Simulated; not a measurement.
# Ti2O3: levels at named points, part 2 of 4

Aim: the gap, band edges and levels at named points of Ti2O3.

DFT PBEsol, scalar-relativistic, plane waves, PAW. Steps at another level of theory say so in their titles or inputs.

### Step 3. A loose first relaxation

Contents of input.yaml:

```yaml
crystal:
  lattice:
    - [2.56517698, 1.48100562, 4.61815148]
    - [-2.56517698, 1.48100562, 4.61815148]
    - [0.0, -2.96201124, 4.61815148]
  atoms:
    - { symbol: Ti, position: [0.35596, 0.35596, 0.35596] }
    - { symbol: Ti, position: [0.14404, 0.14404, 0.14404] }
    - { symbol: Ti, position: [0.64404, 0.64404, 0.64404] }
    - { symbol: Ti, position: [0.85596, 0.85596, 0.85596] }
    - { symbol: O, position: [0.5526, 0.9474, 0.25] }
    - { symbol: O, position: [0.25, 0.5526, 0.9474] }
    - { symbol: O, position: [0.9474, 0.25, 0.5526] }
    - { symbol: O, position: [0.4474, 0.0526, 0.75] }
    - { symbol: O, position: [0.75, 0.4474, 0.0526] }
    - { symbol: O, position: [0.0526, 0.75, 0.4474] }
basis:
  ecutwfc: 420
kpoints:
  mp_grid: { grid: [6, 6, 6] }
hamiltonian:
  xc: pbesol
scf:
  occupations: { method: gaussian, width: 0.1 }
output:
  forces: true
  stress: true
  eigenvalues: true
relax:
  adjacent_minimum: "off"
  f_tol: 0.05
  max_steps: 80
  cell: { stress_tol: 0.5 }
```

Started as:

```console
$ dft run input.yaml --threads 4 --pin off --max-ram 10240MiB --backend cpu --events-out ev --progress --plain --runs-dir out
```

Output:

```text
Warning: RAYON_NUM_THREADS=4 ignored (pool sized by the plan → 4); use --threads N
Engine: dft, x86_64-unknown-linux-gnu
Pseudopotentials: kind: paw
Pseudopotential: Ti, paw, valence charge 12, recommended cutoff 420 eV (normal), Ti.paw
Pseudopotential: O, paw, valence charge 6, recommended cutoff 420 eV (normal), O.paw
Functional definition: PBEsol
  exchange = pbesol_x
  correlation = pbesol_c
Crystal: 10 atoms, lattice volume = 105.267 Å³
Basis set: ecut = 420 eV, 2079 PW (Γ), exchange–correlation on 80×80×80 points (8 copies of the dense FFT grid, shifted against one another)
Bands: 52, of which v1, the nominal top of the filled ones, is band 42 counted from 1 (41 counted from 0)
Symmetry: 12 space group operations
Space group: R-3c (ITA 167), of the structure as read, at distance tolerance 4.7e-5 Å
k-points: 32 of 216
Non-local potential: Ti, projectors of the file, l = 0: 3, l = 1: 2, l = 2: 3, l = 3: 1
Non-local potential: O, projectors of the file, l = 0: 2, l = 1: 2, l = 2: 1
PAW form: soft (Blöchl's): semilocal exchange-correlation on the pseudo side does not see the compensation charge
PAW frozen core: Ti, regenerated for the run's functional, and the local potential with it (the file was generated under x = pbe(κ = 0.804, μ = 0.2195149727645171), c = pbe(β = 0.06672455060314922))
PAW frozen core: O, regenerated for the run's functional, and the local potential with it (the file was generated under x = pbe(κ = 0.804, μ = 0.2195149727645171), c = pbe(β = 0.06672455060314922))
PAW one-centre angular grid: Ti, 590 points (default); XC on 64 Gauss nodes
PAW one-centre angular grid: O, 110 points (default); XC on 64 Gauss nodes
Initial density: superposition of atomic densities (neutral atoms: chi_scale 0, normalization atom), corrected by the library's trained network
Initial wavefunctions: pseudopotential atomic-orbital guess
Functional: x = pbesol(κ = 0.804, μ = 0.12345679012345678), c = pbesol(β = 0.046)
SCF iter   1: F=—  HF=-13274.978341 eV  |F-HF|=—  |Δ(HF+E_count)|=         —  Δρ=1.83e-2  dr2=2.67e-1  ethr=1.77e-3  ⟨swp⟩=4.7  Hψ=6034  notcnv=0
preconditioner: auto → Kerker (q_TF=auto, 2.628 Å⁻¹)  [metal: Δε(μ)=0.048 eV  Ē_g=9.747 eV  σ=0.100 eV  W_gap=0.25  n_scr=26 (ndim 8)  ℏωp=26.1 eV  f_vac=0.008  D(μ)=5.39/eV (n_scr^D=58)]
SCF iter   2: F=—  HF=-13274.910256 eV  |F-HF|=—  |Δ(HF+E_count)|=   6.81e-2  Δρ=5.15e-3  dr2=2.36e-2  ethr=3.18e-4  ⟨swp⟩=2.0  Hψ=2802  notcnv=0  defer=78
SCF iter   3: F=—  HF=-13274.905138 eV  |F-HF|=—  |Δ(HF+E_count)|=   5.12e-3  Δρ=1.68e-3  dr2=2.04e-3  ethr=2.81e-5  ⟨swp⟩=2.0  Hψ=2399  notcnv=0  defer=78
SCF iter   4: F=—  HF=-13274.905053 eV  |F-HF|=—  |Δ(HF+E_count)|=   8.51e-5  Δρ=2.80e-4  dr2=9.19e-5  ethr=2.43e-6  ⟨swp⟩=2.8  Hψ=2393  notcnv=0  defer=78
SCF iter   5: F=—  HF=-13274.905074 eV  |F-HF|=—  |Δ(HF+E_count)|=   2.11e-5  Δρ=1.07e-4  dr2=1.14e-5  ethr=1.09e-7  ⟨swp⟩=2.8  Hψ=2982  notcnv=0  defer=78
SCF iter   6: F=—  HF=-13274.905079 eV  |F-HF|=—  |Δ(HF+E_count)|=   5.31e-6  Δρ=2.94e-5  dr2=1.44e-6  ethr=1.35e-8  ⟨swp⟩=2.0  Hψ=2226  notcnv=0  defer=78
SCF iter   7: F=—  HF=-13274.905079 eV  |F-HF|=—  |Δ(HF+E_count)|=   4.31e-8  Δρ=8.33e-6  dr2=1.08e-7  ethr=1.71e-9  ⟨swp⟩=2.0  Hψ=2226  notcnv=0  defer=78
SCF iter   8: F=-13274.905079 eV  HF=-13274.905079 eV  |F-HF|=1.48e-9  |Δ(HF+E_count)|=   2.10e-9  Δρ=2.54e-6  dr2=9.90e-9  ethr=1.19e-10  ⟨swp⟩=9.7  Hψ=6087  notcnv=0
SCF 1 converged in 8 iterations: F = -13274.905079 eV  dr2 = 9.90e-9
relax step   1: F+E_penalty+E_count = -13274.90507932 eV  Δ(F+E_penalty+E_count) = +0.000e0 eV  max|allowed force component| = 1.222e0 eV/Å  Δτ_max = 0.0000 Å  P = -7.891 GPa  Ω = 105.267 Å³  (8 SCF iters, dr2 threshold 1.00e-7 eV, accepted)
Crystal: 10 atoms, lattice volume = 102.819 Å³
Basis set: ecut = 420 eV, 2049 PW (Γ), exchange–correlation on 80×80×80 points (8 copies of the dense FFT grid, shifted against one another)
Initial density: handed on by an earlier stage of this run
Initial wavefunctions: those handed on with the density
iter 1 solved again at ethr=1.12e-4 eV; its pass at ethr=3.10e-3 eV (dr2=9.38e-2 eV) is discarded
SCF iter   1: F=—  HF=-13275.269173 eV  |F-HF|=—  |Δ(HF+E_count)|=         —  Δρ=1.10e-2  dr2=9.41e-2  ethr=1.12e-4  ⟨swp⟩=1.0  Hψ=8051  notcnv=0
preconditioner: auto → LDOS  [metal: Δε(μ)=0.027 eV  Ē_g=9.943 eV  σ=0.100 eV  W_gap=0.15  n_scr=26 (ndim 8)  ℏωp=26.4 eV  f_vac=0.011  D(μ)=4.67/eV (n_scr^D=46)  β→1.0]
SCF iter   2: F=—  HF=-13275.260173 eV  |F-HF|=—  |Δ(HF+E_count)|=   9.00e-3  Δρ=6.77e-3  dr2=5.59e-2  ethr=1.12e-4  ⟨swp⟩=2.0  Hψ=3200  notcnv=0
SCF iter   3: F=—  HF=-13275.236681 eV  |F-HF|=—  |Δ(HF+E_count)|=   2.35e-2  Δρ=9.37e-4  dr2=5.10e-4  ethr=6.66e-5  ⟨swp⟩=2.0  Hψ=3200  notcnv=0
SCF iter   4: F=—  HF=-13275.236555 eV  |F-HF|=—  |Δ(HF+E_count)|=   1.26e-4  Δρ=1.89e-4  dr2=1.82e-5  ethr=6.07e-7  ⟨swp⟩=2.0  Hψ=2878  notcnv=0
SCF iter   5: F=—  HF=-13275.236556 eV  |F-HF|=—  |Δ(HF+E_count)|=   1.22e-6  Δρ=4.57e-5  dr2=1.41e-6  ethr=2.17e-8  ⟨swp⟩=2.0  Hψ=2805  notcnv=0
SCF iter   6: F=-13275.236556 eV  HF=-13275.236556 eV  |F-HF|=1.36e-8  |Δ(HF+E_count)|=   2.11e-7  Δρ=1.56e-5  dr2=1.55e-7  ethr=1.19e-9  ⟨swp⟩=5.8  Hψ=6370  notcnv=0
SCF 2 converged in 6 iterations: F = -13275.236556 eV  dr2 = 1.55e-7
relax step   2: F+E_penalty+E_count = -13275.23655624 eV  Δ(F+E_penalty+E_count) = -3.315e-1 eV  max|allowed force component| = 8.438e-1 eV/Å  Δτ_max = 0.0644 Å  P = -2.667 GPa  Ω = 102.819 Å³  energy of the carried Pulay correction = +1.111e-2 eV  (6 SCF iters, dr2 threshold 1.00e-6 eV, accepted)
Crystal: 10 atoms, lattice volume = 101.500 Å³
Basis set: ecut = 420 eV, 1989 PW (Γ), exchange–correlation on 80×80×80 points (8 copies of the dense FFT grid, shifted against one another)
iter 1 solved again at ethr=2.55e-4 eV; its pass at ethr=3.10e-3 eV (dr2=2.14e-1 eV) is discarded
SCF iter   1: F=—  HF=-13275.450832 eV  |F-HF|=—  |Δ(HF+E_count)|=         —  Δρ=1.60e-2  dr2=2.14e-1  ethr=2.55e-4  ⟨swp⟩=1.0  Hψ=8486  notcnv=0
preconditioner: auto → LDOS  [metal: Δε(μ)=0.057 eV  Ē_g=9.993 eV  σ=0.100 eV  W_gap=0.31  n_scr=26 (ndim 8)  ℏωp=26.6 eV  f_vac=0.017  D(μ)=4.27/eV (n_scr^D=34)  β→1.0]
SCF iter   2: F=—  HF=-13275.423582 eV  |F-HF|=—  |Δ(HF+E_count)|=   2.72e-2  Δρ=9.97e-3  dr2=1.24e-1  ethr=2.55e-4  ⟨swp⟩=2.0  Hψ=3200  notcnv=0
SCF iter   3: F=—  HF=-13275.372288 eV  |F-HF|=—  |Δ(HF+E_count)|=   5.13e-2  Δρ=1.31e-3  dr2=9.87e-4  ethr=1.48e-4  ⟨swp⟩=2.0  Hψ=3205  notcnv=0  defer=2
SCF iter   4: F=—  HF=-13275.371981 eV  |F-HF|=—  |Δ(HF+E_count)|=   3.07e-4  Δρ=2.79e-4  dr2=2.40e-5  ethr=1.18e-6  ⟨swp⟩=2.0  Hψ=2910  notcnv=0  defer=2
SCF iter   5: F=-13275.371988 eV  HF=-13275.371988 eV  |F-HF|=6.24e-8  |Δ(HF+E_count)|=   7.06e-6  Δρ=4.21e-5  dr2=8.47e-7  ethr=1.19e-9  ⟨swp⟩=5.2  Hψ=7847  notcnv=0
SCF 3 converged in 5 iterations: F = -13275.371988 eV  dr2 = 8.47e-7
relax step   3: F+E_penalty+E_count = -13275.37198823 eV  Δ(F+E_penalty+E_count) = -1.354e-1 eV  max|allowed force component| = 1.182e-1 eV/Å  Δτ_max = 0.0952 Å  P = +0.609 GPa  Ω = 101.500 Å³  energy of the carried Pulay correction = +1.722e-2 eV  (5 SCF iters, dr2 threshold 1.00e-6 eV, accepted)
Crystal: 10 atoms, lattice volume = 101.670 Å³
Basis set: ecut = 420 eV, 1959 PW (Γ), exchange–correlation on 80×80×80 points (8 copies of the dense FFT grid, shifted against one another)
iter 1 solved again at ethr=3.22e-6 eV; its pass at ethr=3.10e-3 eV (dr2=2.70e-3 eV) is discarded
SCF iter   1: F=—  HF=-13275.382457 eV  |F-HF|=—  |Δ(HF+E_count)|=         —  Δρ=2.72e-3  dr2=2.77e-3  ethr=3.22e-6  ⟨swp⟩=2.0  Hψ=9411  notcnv=0
preconditioner: auto → LDOS  [metal: Δε(μ)=0.024 eV  Ē_g=10.011 eV  σ=0.100 eV  W_gap=0.14  n_scr=26 (ndim 8)  ℏωp=26.6 eV  f_vac=0.016  D(μ)=4.44/eV (n_scr^D=34)  β→1.0]
SCF iter   2: F=—  HF=-13275.382760 eV  |F-HF|=—  |Δ(HF+E_count)|=   3.02e-4  Δρ=1.12e-3  dr2=1.39e-3  ethr=3.22e-6  ⟨swp⟩=2.0  Hψ=2886  notcnv=0
SCF iter   3: F=—  HF=-13275.382249 eV  |F-HF|=—  |Δ(HF+E_count)|=   5.11e-4  Δρ=2.70e-4  dr2=4.44e-5  ethr=1.65e-6  ⟨swp⟩=2.0  Hψ=2885  notcnv=0
SCF iter   4: F=—  HF=-13275.382238 eV  |F-HF|=—  |Δ(HF+E_count)|=   1.11e-5  Δρ=3.44e-5  dr2=6.02e-7  ethr=1.19e-9  ⟨swp⟩=5.2  Hψ=7631  notcnv=0
SCF iter   5: F=-13275.382238 eV  HF=-13275.382238 eV  |F-HF|=1.07e-8  |Δ(HF+E_count)|=   7.92e-8  Δρ=6.45e-6  dr2=2.65e-8  ethr=7.17e-10  ⟨swp⟩=2.0  Hψ=5587  notcnv=0
SCF 4 converged in 5 iterations: F = -13275.382238 eV  dr2 = 2.65e-8
relax step   4: F+E_penalty+E_count = -13275.38223761 eV  Δ(F+E_penalty+E_count) = -1.025e-2 eV  max|allowed force component| = 1.445e-2 eV/Å  Δτ_max = 0.0163 Å  P = +0.327 GPa  Ω = 101.670 Å³  energy of the carried Pulay correction = +1.642e-2 eV  (5 SCF iters, dr2 threshold 1.00e-6 eV, accepted)
Crystal: 10 atoms, lattice volume = 101.803 Å³
Basis set: ecut = 420 eV, 1983 PW (Γ), exchange–correlation on 80×80×80 points (8 copies of the dense FFT grid, shifted against one another)
iter 1 solved again at ethr=1.88e-7 eV; its pass at ethr=3.10e-3 eV (dr2=1.58e-4 eV) is discarded
SCF iter   1: F=—  HF=-13275.382465 eV  |F-HF|=—  |Δ(HF+E_count)|=         —  Δρ=5.70e-4  dr2=1.68e-4  ethr=1.88e-7  ⟨swp⟩=3.0  Hψ=8646  notcnv=0
preconditioner: auto → LDOS  [metal: Δε(μ)=0.007 eV  Ē_g=10.002 eV  σ=0.100 eV  W_gap=0.04  n_scr=26 (ndim 8)  ℏωp=26.5 eV  f_vac=0.016  D(μ)=4.52/eV (n_scr^D=34)  β→1.0]
SCF iter   2: F=—  HF=-13275.382447 eV  |F-HF|=—  |Δ(HF+E_count)|=   1.81e-5  Δρ=2.81e-4  dr2=4.58e-5  ethr=1.88e-7  ⟨swp⟩=2.1  Hψ=2789  notcnv=0
SCF iter   3: F=—  HF=-13275.382431 eV  |F-HF|=—  |Δ(HF+E_count)|=   1.55e-5  Δρ=5.96e-5  dr2=2.41e-6  ethr=5.45e-8  ⟨swp⟩=2.0  Hψ=2499  notcnv=0
SCF iter   4: F=-13275.382431 eV  HF=-13275.382431 eV  |F-HF|=8.40e-8  |Δ(HF+E_count)|=   4.95e-7  Δρ=1.46e-5  dr2=1.32e-7  ethr=1.19e-9  ⟨swp⟩=5.5  Hψ=6260  notcnv=0
SCF 5 converged in 4 iterations: F = -13275.382431 eV  dr2 = 1.32e-7
relax step   5: F+E_penalty+E_count = -13275.38243083 eV  Δ(F+E_penalty+E_count) = -1.932e-4 eV  max|allowed force component| = 2.434e-3 eV/Å  Δτ_max = 0.0021 Å  P = +0.054 GPa  Ω = 101.803 Å³  energy of the carried Pulay correction = +1.581e-2 eV  (4 SCF iters, dr2 threshold 1.00e-6 eV, accepted)
Initial wavefunctions: pseudopotential atomic-orbital guess (no wavefunctions were taken with the density)
iter 1 solved again at ethr=1.55e-8 eV; its pass at ethr=3.10e-3 eV (dr2=1.30e-5 eV) is discarded
SCF iter   1: F=—  HF=-13275.370146 eV  |F-HF|=—  |Δ(HF+E_count)|=         —  Δρ=2.81e-4  dr2=1.09e-5  ethr=1.55e-8  ⟨swp⟩=5.3  Hψ=11223  notcnv=0
preconditioner: auto → LDOS  [metal: Δε(μ)=0.007 eV  Ē_g=10.003 eV  σ=0.100 eV  W_gap=0.04  n_scr=26 (ndim 8)  ℏωp=26.5 eV  f_vac=0.016  D(μ)=4.51/eV (n_scr^D=34)  β→1.0]
SCF iter   2: F=—  HF=-13275.370157 eV  |F-HF|=—  |Δ(HF+E_count)|=   1.17e-5  Δρ=1.29e-4  dr2=1.14e-5  ethr=1.30e-8  ⟨swp⟩=2.0  Hψ=2490  notcnv=0
SCF iter   3: F=—  HF=-13275.370157 eV  |F-HF|=—  |Δ(HF+E_count)|=   1.12e-7  Δρ=3.67e-5  dr2=8.34e-7  ethr=1.30e-8  ⟨swp⟩=2.0  Hψ=2439  notcnv=0
SCF iter   4: F=—  HF=-13275.370155 eV  |F-HF|=—  |Δ(HF+E_count)|=   2.47e-6  Δρ=6.62e-6  dr2=2.86e-8  ethr=9.93e-10  ⟨swp⟩=2.0  Hψ=2432  notcnv=0
SCF iter   5: F=-13275.370155 eV  HF=-13275.370155 eV  |F-HF|=2.27e-10  |Δ(HF+E_count)|=   4.93e-9  Δρ=7.57e-7  dr2=3.14e-10  ethr=1.19e-11  ⟨swp⟩=6.4  Hψ=5816  notcnv=0
SCF 6 converged in 5 iterations: F = -13275.370155 eV  dr2 = 3.14e-10
relax step   6: F+E_penalty+E_count = -13275.37015493 eV  Δ(F+E_penalty+E_count) = +1.228e-2 eV  max|allowed force component| = 2.616e-3 eV/Å  Δτ_max = 0.0000 Å  P = -0.179 GPa  Ω = 101.803 Å³  stress off target by 2.30e-1 GPa  SCF on the basis re-selected at this cell (its energy is not comparable with the rows above)  (5 SCF iters)
basis re-selected at this cell: Δ(F+E_penalty+E_count) = +1.228e-2 eV, ΔP = -0.234 GPa vs the last step (what re-selecting the basis moved, of the pressure what is left beyond the Pulay correction that the steps carried, after the strain that the cell walked since its last selection, with what the two solves' SCF thresholds leave and, on support functions, any second-order correction that the steps lacked; it is no measure of the basis error at this ecutwfc). This SCF's stress stands 2.30e-1 GPa from its target on what of the cell is left free (relax.cell.stress_tol is 5.00e-1 GPa) and its largest allowed force component is 2.62e-3 eV/Å (relax.f_tol is 5.00e-2 eV/Å): within both
SCF converged after 5 iterations
Free energy (F): -13275.370155 eV
Harris-Foulkes:  -13275.370155 eV  (|F-HF|=2.27e-10)
Internal energy: -13275.347583 eV  (E = F + TS)
E sigma→0 (E₀):  -13275.358869 eV
Entropy (-TS):   -0.022572 eV (-2.257 meV/atom)
Fermi energy:    13.757263 eV
--- Per-component energies (eV) ---
  E_band       = -604.104233
  E_kinetic    = 2149.271489
  E_local      = -5134.646545  (includes V_loc(G=0)·N_el)
  E_nonlocal   = 320.068803
  E_hartree    = 2003.659022
  E_xc         = -829.561187
  E_vxc        = -1054.808208  (∫ρ·V_xc dr)
  E_paw        = -5001.646112  (= ΣΔE_a)
  E_vpaw       = -891.324383  (= ΣTr[D̂ρ^β])
  E_aug_tail   = 0.015355  (compensation charges beyond the density's cutoff)
  E_ewald      = -6783.277673
  E_core_change = 0.769265  (= ΣΔE_core)
  E_smearing   = -0.022572  (= −TS)
  E_closure    = 0.000000  (closes the sum)
  Σ components = -13275.370155   (vs F -13275.370155, Δ=0.00e0)
--- Forces (eV/Å), atoms counted from 1 ---
  atom   1  Ti     0.00000000     0.00000000    -0.00261639
  atom   2  Ti     0.00000000    -0.00000000     0.00261639
  atom   3  Ti    -0.00000000    -0.00000000     0.00261639
  atom   4  Ti    -0.00000000     0.00000000    -0.00261639
  atom   5  O     -0.00061332    -0.00000000    -0.00000000
  atom   6  O      0.00030666    -0.00053115     0.00000000
  atom   7  O      0.00030666     0.00053115     0.00000000
  atom   8  O      0.00061332     0.00000000     0.00000000
  atom   9  O     -0.00030666     0.00053115    -0.00000000
  atom  10  O     -0.00030666    -0.00053115    -0.00000000
  max |Σ_I F_I| component: 7.75e-18 eV/Å
--- Stress (GPa, compression-positive) ---
       -0.230409      -0.000000      -0.000000
       -0.000000      -0.230409       0.000000
       -0.000000       0.000000      -0.076736
  P = ⅓ Tr σ = -0.1792 GPa (-1.792 kbar)
--- Band table (eV; the first three rows and the last of 32) ---
  k-point 0: bands = ["-44.3534", "-44.2766", "-44.2716", "-44.2123", "-21.0180", "-21.0180", "-20.9973", "-20.8887", "-20.8887", "-20.7770", "-20.6711", "-20.6711", "-20.6438", "-20.6438", "-20.3613", "-20.3297", "-7.4640", "-6.3082", "-6.3082", "-5.8147", "-5.8147", "-5.7377", "5.2633", "5.9262", "5.9262", "6.4489", "6.4489", "6.5026", "6.9980", "6.9980", "7.2742", "7.2742", "7.5863", "7.8632", "8.7179", "8.9365", "8.9365", "9.6196", "9.6196", "9.6512", "12.9054", "13.6740", "13.6740", "14.2230", "14.2230", "14.2476", "14.2476", "14.3247", "15.1014", "15.1014", "15.6299", "15.9638"]
  k-point 1: bands = ["-44.3479", "-44.2825", "-44.2669", "-44.2167", "-21.0298", "-21.0146", "-20.9630", "-20.9079", "-20.8719", "-20.7888", "-20.6776", "-20.6661", "-20.6590", "-20.6365", "-20.3633", "-20.3336", "-7.3353", "-6.2964", "-6.2870", "-5.8939", "-5.8598", "-5.7946", "5.3929", "5.9630", "6.0505", "6.2040", "6.3622", "6.5881", "7.0343", "7.1261", "7.1431", "7.3273", "7.6648", "8.2213", "8.4929", "8.9101", "8.9869", "9.1898", "9.4772", "9.5378", "12.9578", "13.4855", "13.7906", "14.1583", "14.2974", "14.3000", "14.4203", "14.5181", "15.0084", "15.0637", "15.5846", "15.9223"]
  k-point 2: bands = ["-44.3334", "-44.2959", "-44.2569", "-44.2281", "-21.0058", "-21.0050", "-20.9476", "-20.9157", "-20.8522", "-20.8282", "-20.7255", "-20.6671", "-20.6375", "-20.6244", "-20.3648", "-20.3454", "-6.9930", "-6.2756", "-6.2222", "-6.0982", "-5.9722", "-5.9469", "5.6267", "6.0663", "6.1095", "6.2345", "6.3077", "6.6997", "7.0365", "7.1495", "7.1934", "7.5372", "7.7100", "8.1074", "8.4343", "8.5040", "8.8149", "8.9164", "9.2464", "9.4515", "13.0319", "13.2088", "13.9949", "14.1269", "14.3988", "14.4168", "14.7453", "14.8560", "14.8953", "15.0365", "15.4983", "15.7612"]
  k-point 31: bands = ["-44.3227", "-44.3227", "-44.2344", "-44.2344", "-20.9699", "-20.9699", "-20.9699", "-20.9699", "-20.8489", "-20.8489", "-20.6406", "-20.6406", "-20.6406", "-20.6406", "-20.3903", "-20.3903", "-6.6473", "-6.6473", "-6.0655", "-6.0655", "-6.0655", "-6.0655", "6.3327", "6.3327", "6.3327", "6.3327", "6.4088", "6.4088", "7.1093", "7.1093", "7.1093", "7.1093", "7.2769", "7.2769", "8.8158", "8.8158", "8.9537", "8.9537", "8.9537", "8.9537", "14.2746", "14.2746", "14.2746", "14.2746", "14.2809", "14.2809", "14.5894", "14.5894", "14.5894", "14.5894", "15.1041", "15.1041"]
--- Relaxed structure (5 steps of the walk, 5 accepted, 1 SCFs on fresh bases) ---
  F+E_penalty+E_count = -13275.37015493 eV   max|allowed force component| = 2.616e-3 eV/Å   (the final SCF, on the basis selected at the relaxed cell)
  cell:  # Å, volume = 101.8033 Å³
    - [2.5210074659579114, 1.4555043390998565, 4.624056040632116]
    - [-2.5210074659579114, 1.4555043390998565, 4.624056040632116]
    - [-2.724298810858725e-18, -2.9110086781997135, 4.624056040632116]
  atoms:
    - { symbol: Ti, position: [0.34546430431260444, 0.34546430431260444, 0.3454643043126045] }
    - { symbol: Ti, position: [0.15453569568739556, 0.15453569568739556, 0.15453569568739559] }
    - { symbol: Ti, position: [0.6545356956873954, 0.6545356956873954, 0.6545356956873956] }
    - { symbol: Ti, position: [0.8454643043126043, 0.8454643043126044, 0.8454643043126046] }
    - { symbol: O, position: [0.5617835821637248, 0.938216417836275, 0.25] }
    - { symbol: O, position: [0.24999999999999994, 0.5617835821637249, 0.938216417836275] }
    - { symbol: O, position: [0.9382164178362749, 0.24999999999999994, 0.5617835821637249] }
    - { symbol: O, position: [0.43821641783627513, 0.061783582163724926, 0.75] }
    - { symbol: O, position: [0.75, 0.4382164178362751, 0.06178358216372509] }
    - { symbol: O, position: [0.061783582163724926, 0.75, 0.43821641783627513] }
```

It took 23 s on 4 threads of Intel Xeon at 2.70GHz, shared host; peak memory 0.59 GiB.

The steps of the relaxation:

| step | E - E(step 1) (eV/cell) | largest force component (eV/Å) | pressure (GPa) | volume (Å³) |
| --- | --- | --- | --- | --- |
| 1 | 0.0000 | 1.2221 | -7.89 | 105.27 |
| 2 | -0.3315 | 0.8438 | -2.67 | 102.82 |
| 3 | -0.4669 | 0.1182 | 0.61 | 101.50 |
| 4 | -0.4772 | 0.0145 | 0.33 | 101.67 |
| 5 | -0.4774 | 0.0024 | 0.05 | 101.80 |
| 6 | -0.4651 | 0.0026 | -0.18 | 101.80 |

Step 1 is the start. Step 6 repeats the geometry before it on a plane-wave basis chosen anew for that cell, so its energy need not be comparable with the rows above.

Lengths and angles in the start's conventional setting:

|  | before | after | change |
| --- | --- | --- | --- |
| a (Å) | 5.130 | 5.042 | -1.7 % |
| b (Å) | 5.130 | 5.042 | -1.7 % |
| c (Å) | 13.854 | 13.872 | +0.1 % |
| volume (Å³/atom) | 10.53 | 10.18 | -3.3 % |
| shortest distance (Å) | 1.982 | 1.999 | +0.9 % |
| space group (0.01 Å) | R-3c | R-3c | same |

The run keeps the 12 symmetry operations of the start, so it could not have lowered the symmetry.

(Part 2 of 4 ends here.)
